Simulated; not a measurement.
**CmSe (CsCl type): equation of state and elastic constants**

Method: DFT r²SCAN, scalar-relativistic, plane waves, PAW.

**1. Starting point**

The structure is cubic, space group Pm-3m (No. 221). Conventional cell: a = 3.621 Å, b = 3.621 Å, c = 3.621 Å, α = 90.00°, β = 90.00°, γ = 90.00°. Cm (site symmetry m-3m) is surrounded by 8 Se at 3.14 Å. Around Se (site symmetry m-3m) lie 8 Cm at 3.14 Å.

Coordinates:

```
Cm Se
1.0
     3.62134    0.00000    0.00000
     0.00000    3.62134    0.00000
     0.00000    0.00000    3.62134
Cm Se
1 1
Direct
  0.00000 0.00000 0.00000
  0.50000 0.50000 0.50000
```

An earlier run at r²SCAN left this cell at 23.745 Å³/atom and -0.08 GPa (10×10×10 mesh).

**2. Elastic constants, atoms relaxed**

Contents of input.yaml:

```yaml
crystal:
  lattice:
    - [3.6213405222, 0.0, 0.0]
    - [0.0, 3.6213405222, 0.0]
    - [0.0, 0.0, 3.6213405222]
  atoms:
    - { symbol: Cm, position: [0.0, 0.0, 0.0], spin: 7.98 }
    - { symbol: Se, position: [0.5, 0.5, 0.5] }
basis:
  ecutwfc: 500
  ecutrho_ratio: 4
kpoints:
  mp_grid: { grid: [10, 10, 10] }
hamiltonian:
  xc: r2scan
scf:
  occupations: { method: gaussian, width: 0.05 }
output:
  forces: true
  stress: true
  eigenvalues: true
  populations: true
magnetization:
  spin_polarized: true
elastic:
  mode: relaxed_ion
  stencil: two_point
checkpoint:
  read: start.run
  write: ck
  compress: false
  write_wavefunctions: false
  write_every: 100000
```

start.run is the folder with the converged state of an earlier run on this cell.

Started as:

```console
> dft run input.yaml --threads 2 --pin off --max-ram 3072MiB --backend cpu --events-out ev --progress --plain --runs-dir out
```

Q: Estimate wall time and peak memory on 2 threads of AMD EPYC 9R45 (Zen 5), shared host.

About 60 s, with a peak of 0.95 GiB.
